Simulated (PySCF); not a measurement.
# H3Sn (SMILES [SnH3]): UHF/def2-mTZVP (seminumerical exchange, core potential)

Aim: the energy difference between two shapes of H3Sn at UHF/def2-mTZVP (seminumerical exchange, core potential), from 2 runs. Input form: an ASE script.

The calculation is run with PySCF 2.14.0.

## (1) The structure to begin with

H3Sn: 4 atoms, total charge 0, spin state doublet. As SMILES, `[SnH3]`. Geometry: relaxed at PBE0-D4/def2-TZVP.

Bond lengths: Sn1–H2 1.715 Å, Sn1–H3 1.715 Å, Sn1–H4 1.715 Å. Angles: H2–Sn1–H3 109.6°, H2–Sn1–H4 109.6°, H3–Sn1–H4 109.6°.

## (2) A single-point energy at UHF/def2-mTZVP (seminumerical exchange, core potential)

Input file job.py:

```python
import pyscf.grad
from pyscf import gto
from pyscf import sgx
from pyscf.pbc.tools.pyscf_ase import PySCF, ase_atoms_to_pyscf
from ase import Atoms

atoms = Atoms(['Sn', 'H', 'H', 'H'], positions=[
    [0.280200, -0.211600, -0.271700],
    [1.055200, 0.011000, 1.241700],
    [-1.125000, -1.172200, -0.064000],
    [-0.154900, 1.312500, -0.926300],
])

molecule = gto.M(
    atom=ase_atoms_to_pyscf(atoms),
    verbose=4,
    basis='def2-mtzvp',
    ecp={'Sn': 'def2-svp'},
    spin=1,
    max_memory=1860,
    charge=0,
)

hf = molecule.UHF()
hf = sgx.sgx_fit(hf, auxbasis='def2-universal-jfit')
hf.max_cycle = 100
atoms.calc = PySCF(method=hf)

e_ev = atoms.get_potential_energy()
print('energy %.6f eV' % e_ev)
```

The run is started by

```console
$ OMP_NUM_THREADS=1 python job.py
```

Standard output:

```text
PySCF version 2.14.0

[INPUT] num. atoms = 4
[INPUT] num. electrons = 25
[INPUT] charge = 0
[INPUT] spin (= nelec alpha-beta = 2S) = 1
[INPUT] symmetry False subgroup None
[INPUT] Mole.unit = angstrom
[INPUT] Symbol           X                Y                Z      unit          X                Y                Z       unit  Magmom
[INPUT]  1 Sn     0.280200000000  -0.211600000000  -0.271700000000 AA    0.529501260103  -0.399866047958  -0.513438588044 Bohr   0.0
[INPUT]  2 H      1.055200000000   0.011000000000   1.241700000000 AA    1.994039006641   0.020786987370   2.346472928872 Bohr   0.0
[INPUT]  3 H     -1.125000000000  -1.172200000000  -0.064000000000 AA   -2.125941890136  -2.215136963215  -0.120942471972 Bohr   0.0
[INPUT]  4 H     -0.154900000000   1.312500000000  -0.926300000000 AA   -0.292718576695   2.480265538492  -1.750453309185 Bohr   0.0

nuclear repulsion = 20.9333989707257
number of shells = 23
number of NR pGTOs = 92
number of NR cGTOs = 45
basis = def2-mtzvp
ecp = {'Sn': 'def2-svp'}
Create scanner for <class 'pyscf.sgx.sgx.SGXUHF'>
New geometry
   1 Sn     0.280200000000  -0.211600000000  -0.271700000000 AA    0.529501260103  -0.399866047958  -0.513438588044 Bohr
   2 H      1.055200000000   0.011000000000   1.241700000000 AA    1.994039006641   0.020786987370   2.346472928872 Bohr
   3 H     -1.125000000000  -1.172200000000  -0.064000000000 AA   -2.125941890136  -2.215136963215  -0.120942471972 Bohr
   4 H     -0.154900000000   1.312500000000  -0.926300000000 AA   -0.292718576695   2.480265538492  -1.750453309185 Bohr

******** <class 'pyscf.scf.hf.SGXUHF_Scanner'> ********
method = SGXUHF_Scanner
initial guess = minao
damping factor = 0
level_shift factor = 0
DIIS = <class 'pyscf.scf.diis.CDIIS'>
diis_start_cycle = 1
diis_space = 8
diis_damp = 0
SCF conv_tol = 1e-09
SCF conv_tol_grad = None
SCF max_cycles = 100
direct_scf = True
direct_scf_tol = 1e-13
number electrons alpha = 13  beta = 12
tot grids = 14224
Set gradient conv threshold to 3.16228e-05
init E= -177.362509446111
[... the frontier-level lines of each cycle are left out ...]

cycle= 1 E= -214.483698579814  delta_E= -37.1  |g|= 1.44  |ddm|=   22
cycle= 2 E= -214.921096632174  delta_E= -0.437  |g|= 0.696  |ddm|= 2.86
cycle= 3 E= -215.035906551746  delta_E= -0.115  |g|= 0.0593  |ddm|= 0.68
cycle= 4 E= -215.037612005835  delta_E= -0.00171  |g|= 0.0107  |ddm|= 0.109
cycle= 5 E= -215.037868924421  delta_E= -0.000257  |g|= 0.00289  |ddm|= 0.0392
cycle= 6 E= -215.037893190152  delta_E= -2.43e-05  |g|= 0.000767  |ddm|= 0.0105
cycle= 7 E= -215.037894838055  delta_E= -1.65e-06  |g|= 0.000316  |ddm|= 0.00253
cycle= 8 E= -215.037895160502  delta_E= -3.22e-07  |g|= 0.000151  |ddm|= 0.00131
cycle= 9 E= -215.037895252288  delta_E= -9.18e-08  |g|= 4.94e-05  |ddm|= 0.000932
cycle= 10 E= -215.03789526174  delta_E= -9.45e-09  |g|= 9.58e-06  |ddm|= 0.00037
cycle= 11 E= -215.037895262112  delta_E= -3.72e-10  |g|= 1.85e-06  |ddm|= 6.08e-05
Extra cycle  E= -215.037895262119  delta_E= -7.11e-12  |g|= 8.65e-07  |ddm|= 7.56e-06
converged SCF energy = -215.037895262119  <S^2> = 0.75309335  2S+1 = 2.003091
energy -5851.479177 eV
```

It took 14 s on 1 thread of Intel Xeon Platinum 8259CL at 2.50GHz (Skylake/Cascade Lake), shared host; peak memory 0.15 GiB.

## (3) The distorted shape, same level

Input file calc.py:

```python
import pyscf.grad
from pyscf import gto
from pyscf import sgx
from pyscf.pbc.tools.pyscf_ase import PySCF, ase_atoms_to_pyscf
from ase import Atoms

atoms = Atoms(['Sn', 'H', 'H', 'H'], positions=[
    [0.302057, -0.218887, -0.287508],
    [1.072797, 0.013996, 1.244069],
    [-1.170714, -1.135721, -0.058073],
    [-0.138292, 1.309125, -0.919567],
])

mol = gto.M(
    atom=ase_atoms_to_pyscf(atoms),
    ecp={'Sn': 'def2-svp'},
    verbose=4,
    basis='def2-mtzvp',
    spin=1,
    max_memory=1860,
)

calc0 = mol.UHF()
calc0 = sgx.sgx_fit(calc0, auxbasis='def2-universal-jfit')
calc0.max_cycle = 100
atoms.calc = PySCF(method=calc0)

e_ev = atoms.get_potential_energy()
print('energy %.6f eV' % e_ev)
```

The run is started by

```console
$ OMP_NUM_THREADS=1 python calc.py
```

Standard output:

```text
PySCF version 2.14.0

[INPUT] num. atoms = 4
[INPUT] num. electrons = 25
[INPUT] charge = 0
[INPUT] spin (= nelec alpha-beta = 2S) = 1
[INPUT] symmetry False subgroup None
[INPUT] Mole.unit = angstrom
[INPUT] Symbol           X                Y                Z      unit          X                Y                Z       unit  Magmom
[INPUT]  1 Sn     0.302057000000  -0.218887000000  -0.287508000000 AA    0.570805004008  -0.413636482228  -0.543311378621 Bohr   0.0
[INPUT]  2 H      1.072797000000   0.013996000000   1.244069000000 AA    2.027292517255   0.026448606839   2.350949690062 Bohr   0.0
[INPUT]  3 H     -1.170714000000  -1.135721000000  -0.058073000000 AA   -2.212328830194  -2.146201643917  -0.109742065232 Bohr   0.0
[INPUT]  4 H     -0.138292000000   1.309125000000  -0.919567000000 AA   -0.261334005218   2.473887712821  -1.737729783188 Bohr   0.0

nuclear repulsion = 20.7495876410152
number of shells = 23
number of NR pGTOs = 92
number of NR cGTOs = 45
basis = def2-mtzvp
ecp = {'Sn': 'def2-svp'}
Create scanner for <class 'pyscf.sgx.sgx.SGXUHF'>
New geometry
   1 Sn     0.302057000000  -0.218887000000  -0.287508000000 AA    0.570805004008  -0.413636482228  -0.543311378621 Bohr
   2 H      1.072797000000   0.013996000000   1.244069000000 AA    2.027292517255   0.026448606839   2.350949690062 Bohr
   3 H     -1.170714000000  -1.135721000000  -0.058073000000 AA   -2.212328830194  -2.146201643917  -0.109742065232 Bohr
   4 H     -0.138292000000   1.309125000000  -0.919567000000 AA   -0.261334005218   2.473887712821  -1.737729783188 Bohr

******** <class 'pyscf.scf.hf.SGXUHF_Scanner'> ********
method = SGXUHF_Scanner
initial guess = minao
damping factor = 0
level_shift factor = 0
DIIS = <class 'pyscf.scf.diis.CDIIS'>
diis_start_cycle = 1
diis_space = 8
diis_damp = 0
SCF conv_tol = 1e-09
SCF conv_tol_grad = None
SCF max_cycles = 100
direct_scf = True
direct_scf_tol = 1e-13
number electrons alpha = 13  beta = 12
tot grids = 14224
Set gradient conv threshold to 3.16228e-05
init E= -177.346463932476
[... the frontier-level lines of each cycle are left out ...]


cycle= 1 E= -214.479700718274  delta_E= -37.1  |g|= 1.44  |ddm|=   22
cycle= 2 E= -214.919943798223  delta_E= -0.44  |g|= 0.697  |ddm|= 2.87
cycle= 3 E= -215.035385844154  delta_E= -0.115  |g|= 0.0593  |ddm|= 0.683
cycle= 4 E= -215.037108176827  delta_E= -0.00172  |g|= 0.0109  |ddm|= 0.109
cycle= 5 E= -215.037370616862  delta_E= -0.000262  |g|= 0.00288  |ddm|= 0.0401
cycle= 6 E= -215.03739441137  delta_E= -2.38e-05  |g|= 0.000755  |ddm|= 0.0105
cycle= 7 E= -215.037396024964  delta_E= -1.61e-06  |g|= 0.00032  |ddm|= 0.00241
cycle= 8 E= -215.03739636825  delta_E= -3.43e-07  |g|= 0.000159  |ddm|= 0.00129
cycle= 9 E= -215.037396476007  delta_E= -1.08e-07  |g|= 5.35e-05  |ddm|= 0.000982
cycle= 10 E= -215.037396487718  delta_E= -1.17e-08  |g|= 1.1e-05  |ddm|= 0.000401
cycle= 11 E= -215.037396488144  delta_E= -4.26e-10  |g|= 3.36e-06  |ddm|= 6.47e-05
Extra cycle  E= -215.037396488163  delta_E= -1.83e-11  |g|= 2.26e-06  |ddm|= 9.46e-06
converged SCF energy = -215.037396488163  <S^2> = 0.75298009  2S+1 = 2.0029779
energy -5851.465605 eV
```

It took 12 s on 1 thread of Intel Xeon Platinum 8259CL at 2.50GHz (Skylake/Cascade Lake), shared host; peak memory 0.15 GiB.

## (4) Summary of results

Level: UHF/def2-mTZVP (seminumerical exchange, core potential).

| quantity | value |
| --- | --- |
| first shape: total energy | -215.03790 Eh |
| first shape: dipole moment | 0.44 D |
| first shape: HOMO energy (highest over α and β) | -8.62 eV |
| first shape: LUMO energy (lowest over α and β) | 0.31 eV |
| first shape: ⟨S²⟩ | 0.753 |
| distorted shape: total energy | -215.03740 Eh |
| distorted shape: dipole moment | 0.59 D |
| distorted shape: HOMO energy (highest over α and β) | -8.75 eV |
| distorted shape: LUMO energy (lowest over α and β) | 0.21 eV |
| distorted shape: ⟨S²⟩ | 0.753 |
| energy change with the atoms displaced | 0.014 eV |

What this shows: With the atoms displaced the energy rises by 0.01 eV (1.3 kJ/mol). The first shape isn't relaxed at this level, so the change isn't measured from a minimum. Mulliken charges (distorted shape) run from -0.07 on H4 to +0.19 on Sn1; they depend strongly on the basis.
